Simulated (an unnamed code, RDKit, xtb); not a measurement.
# CH9FO2Si3: ranking a sample of isomers

Which of a sample of isomers of CH9FO2Si3 is the most stable in the gas at 298.15 K, and what are its properties? The sample is small against all isomers, and the most stable one of this formula need not be in it.

Plan: many cheap relaxations first (GFN2-xTB), then density-functional screening, relaxation at B3LYP/def2-SVP, vibrations (at GFN2-xTB) and a final energy. The numbers are computed, not measured.

## 1. Drawing up candidates

Isomers were taken from a list of plausible structures; this is a sample, not all of them. That gives 4 candidates.

```tsv
label	SMILES	spin
c253	O[SiH2]O[C@@H]([SiH3])[SiH2]F	singlet
c552	FC[SiH](O[SiH3])O[SiH3]	singlet
c686	CO[SiH2][Si@H](F)O[SiH3]	singlet
c962	F[Si@@H](CO[SiH3])O[SiH3]	singlet
```

Candidates are built by distance geometry, with a force field where one applies, in up to four conformers (letters a to d).

## 2. Cheap relaxation of all starts

All 16 starts are relaxed the same way. One of them, c962d (taken from a list of plausible isomers, embedded by distance geometry and MMFF94), in full:

The input, start.xyz:

```xyz
16
c962d
C     -1.345273    -0.681809    -0.236564
F     -0.695203    -3.266285     0.859134
O     -0.948183     0.651805    -0.593875
O      1.234436    -1.438312     1.067567
Si    -0.009140    -1.974941     0.089290
Si    -0.621910     1.029829    -2.152139
Si     1.397854    -0.404739     2.328106
H      0.618763    -2.432000    -1.182469
H     -1.886399    -0.591045     0.662616
H     -2.037054    -1.104469    -0.990428
H     -1.783134     0.729916    -3.022274
H      0.549603     0.201649    -2.632183
H     -0.304023     2.492987    -2.261369
H      2.670342    -0.715162     3.093225
H      1.475806     0.961513     1.817911
H      0.236959    -0.496193     3.270922
```

On the command line:

```bash
$ xtb start.xyz --gfn 2 --opt
```

The program printed, shortened:

```text
* xtb version 6.7.1
[...]
          :  # basis functions                  55          :
[...]
          :  # electrons                        44          :
[...]
          :  Hamiltonian                  GFN2-xTB          :
[...]
          :  net charge                          0          :
          :  unpaired electrons                  0          :
[...]
   *** convergence criteria satisfied after 13 iterations ***
[...]
   *** GEOMETRY OPTIMIZATION CONVERGED AFTER 31 ITERATIONS ***
[...]
   *** convergence criteria satisfied after 3 iterations ***
[...]
         ::                     SUMMARY                     ::
         :::::::::::::::::::::::::::::::::::::::::::::::::::::
         :: total energy             -25.012767443302 Eh    ::
         :: gradient norm              0.000448588458 Eh/a0 ::
         :: HOMO-LUMO gap              5.239534364164 eV    ::
         ::.................................................::
         :: SCC energy               -25.186295272940 Eh    ::
         :: -> isotropic ES            0.091513731124 Eh    ::
         :: -> anisotropic ES         -0.000640421110 Eh    ::
         :: -> anisotropic XC         -0.002440662237 Eh    ::
         :: -> dispersion             -0.013224017863 Eh    ::
         :: repulsion energy           0.173527829638 Eh    ::
         :: add. restraining           0.000000000000 Eh    ::
         :: total charge               0.000000000000 e     ::
         :::::::::::::::::::::::::::::::::::::::::::::::::::::
[...]
        22        2.0000           -0.3955782             -10.7642 (HOMO)
        23                         -0.2030289              -5.5247 (LUMO)
[...]
          | TOTAL ENERGY              -25.012767443302 Eh   |
          | GRADIENT NORM               0.000448588458 Eh/α |
          | HOMO-LUMO GAP               5.239534364164 eV   |
           -------------------------------------------------
[...]
```

## 3. Distinct minima at GFN2-xTB

16 of the 16 relaxations converged. 16 distinct structures remain:

```tsv
label	start	SMILES after	spin	energy (kcal/mol)
c962d	drawn	F[Si@@H](CO[SiH3])O[SiH3]	singlet	0.0
c962b	drawn	F[Si@@H](CO[SiH3])O[SiH3]	singlet	0.5
c962a	drawn	F[Si@@H](CO[SiH3])O[SiH3]	singlet	0.9
c962c	drawn	F[Si@@H](CO[SiH3])O[SiH3]	singlet	1.1
c686c	drawn	CO[SiH2][Si@H](F)O[SiH3]	singlet	1.7
c686a	drawn	CO[SiH2][Si@H](F)O[SiH3]	singlet	1.9
c686d	drawn	CO[SiH2][Si@H](F)O[SiH3]	singlet	3.8
c686b	drawn	CO[SiH2][Si@H](F)O[SiH3]	singlet	4.6
c552a	drawn	FC[SiH](O[SiH3])O[SiH3]	singlet	5.1
c552d	drawn	FC[SiH](O[SiH3])O[SiH3]	singlet	5.2
c552c	drawn	FC[SiH](O[SiH3])O[SiH3]	singlet	5.9
c552b	drawn	FC[SiH](O[SiH3])O[SiH3]	singlet	6.3
c253d	drawn	O[SiH2]O[C@@H]([SiH3])[SiH2]F	singlet	39.5
c253b	drawn	O[SiH2]O[C@@H]([SiH3])[SiH2]F	singlet	40.5
c253c	drawn	O[SiH2]O[C@@H]([SiH3])[SiH2]F	singlet	41.7
c253a	drawn	O[SiH2]O[C@@H]([SiH3])[SiH2]F	singlet	42.1
```

## 4. Screening with a density functional

A choice of the minima (the low ones first, few conformers of a pattern, up to a cap) and the lowest that fell apart get a single point at r2SCAN-D4/def2-SVP on the tight-binding geometry, and one at HF/STO-3G for comparison. The lowest singlets are also tried as triplets at the same geometry (label ending in t). Within 30 kcal/mol but not screened, among others: c962a, c962c, c686d, c686b, c552c, c552b. The first, c962d:

The input, input.yaml:

```yaml
crystal:
  periodic: [false, false, false]
  atoms:
    - {symbol: C, position_ang: [-1.657763, -0.911312, -0.331097]}
    - {symbol: F, position_ang: [-0.829243, -3.292004, 0.910125]}
    - {symbol: O, position_ang: [-1.269477, 0.415849, -0.586013]}
    - {symbol: O, position_ang: [0.832638, -1.329993, 1.076061]}
    - {symbol: Si, position_ang: [-0.199251, -2.055862, 0.092974]}
    - {symbol: Si, position_ang: [-0.350102, 1.016178, -1.767316]}
    - {symbol: Si, position_ang: [1.471190, -0.137653, 1.993733]}
    - {symbol: H, position_ang: [0.538963, -2.619793, -1.017656]}
    - {symbol: H, position_ang: [-2.356729, -0.870545, 0.512819]}
    - {symbol: H, position_ang: [-2.221571, -1.293356, -1.189788]}
    - {symbol: H, position_ang: [-0.929502, 0.733052, -3.086694]}
    - {symbol: H, position_ang: [1.009698, 0.463714, -1.755773]}
    - {symbol: H, position_ang: [-0.412797, 2.421577, -1.398816]}
    - {symbol: H, position_ang: [2.808460, -0.644159, 2.292782]}
    - {symbol: H, position_ang: [1.486243, 1.080260, 1.188308]}
    - {symbol: H, position_ang: [0.632686, -0.013210, 3.183821]}
basis:
  gaussian:
    orbitals: def2-SVP
magnetization:
  spin_polarized: false
hamiltonian:
  xc: {name: r2SCAN}
  dispersion: d4
scf:
  lower_state_search: off
```

On the command line:

```bash
$ dft run input.yaml --threads 4 --pin off --max-ram 7830MiB --events-out events.jsonl --progress --plain --runs-dir runs
```

The program printed, shortened:

```text
Warning: RAYON_NUM_THREADS=4 ignored (pool sized by the plan → 4); use --threads N
Functional definition: r2SCAN
  name "r2SCAN"
[...]
1702 factors; their error is unknown
[...]
mean field -31611.69023083 eV, -1161.7081888098 hartree, gradient 8.4e-6 eV, S^2 0.000000; 0 other end points of the search recorded, 0 dependent functions left out
reference -31611.69024405 eV, -1161.7081892957 hartree; 41, 41 occupied and 114, 114 virtual orbitals, 1702 factors
Total energy: -31611.80830724 eV, -1161.7125280379 hartree
Checks for a lower state left out: stability, starts, cluster_reference, orbital_swaps, neighbouring_geometries, increment
```

It took 2.6 s on 4 threads of Arm Neoverse V1, shared host; peak memory 0.22 GiB.

Relative energies in kcal/mol, each column from its lowest structure that stays in one piece:

```tsv
label	SMILES	spin	GFN2-xTB	HF/STO-3G	r2SCAN-D4/def2-SVP
c962b	F[Si@@H](CO[SiH3])O[SiH3]	singlet	0.5	6.2	0.0
c962d	F[Si@@H](CO[SiH3])O[SiH3]	singlet	0.0	7.8	0.8
c686a	CO[SiH2][Si@H](F)O[SiH3]	singlet	1.9	8.4	4.2
c686c	CO[SiH2][Si@H](F)O[SiH3]	singlet	1.7	9.0	4.9
c552d	FC[SiH](O[SiH3])O[SiH3]	singlet	5.2	0.2	6.9
c552a	FC[SiH](O[SiH3])O[SiH3]	singlet	5.1	0.0	7.0
c686at	CO[SiH2][Si@H](F)O[SiH3]	triplet	–	–	121.8
c962bt	F[Si@@H](CO[SiH3])O[SiH3]	triplet	–	–	135.6
```

(Part 1 of 3 ends here.)
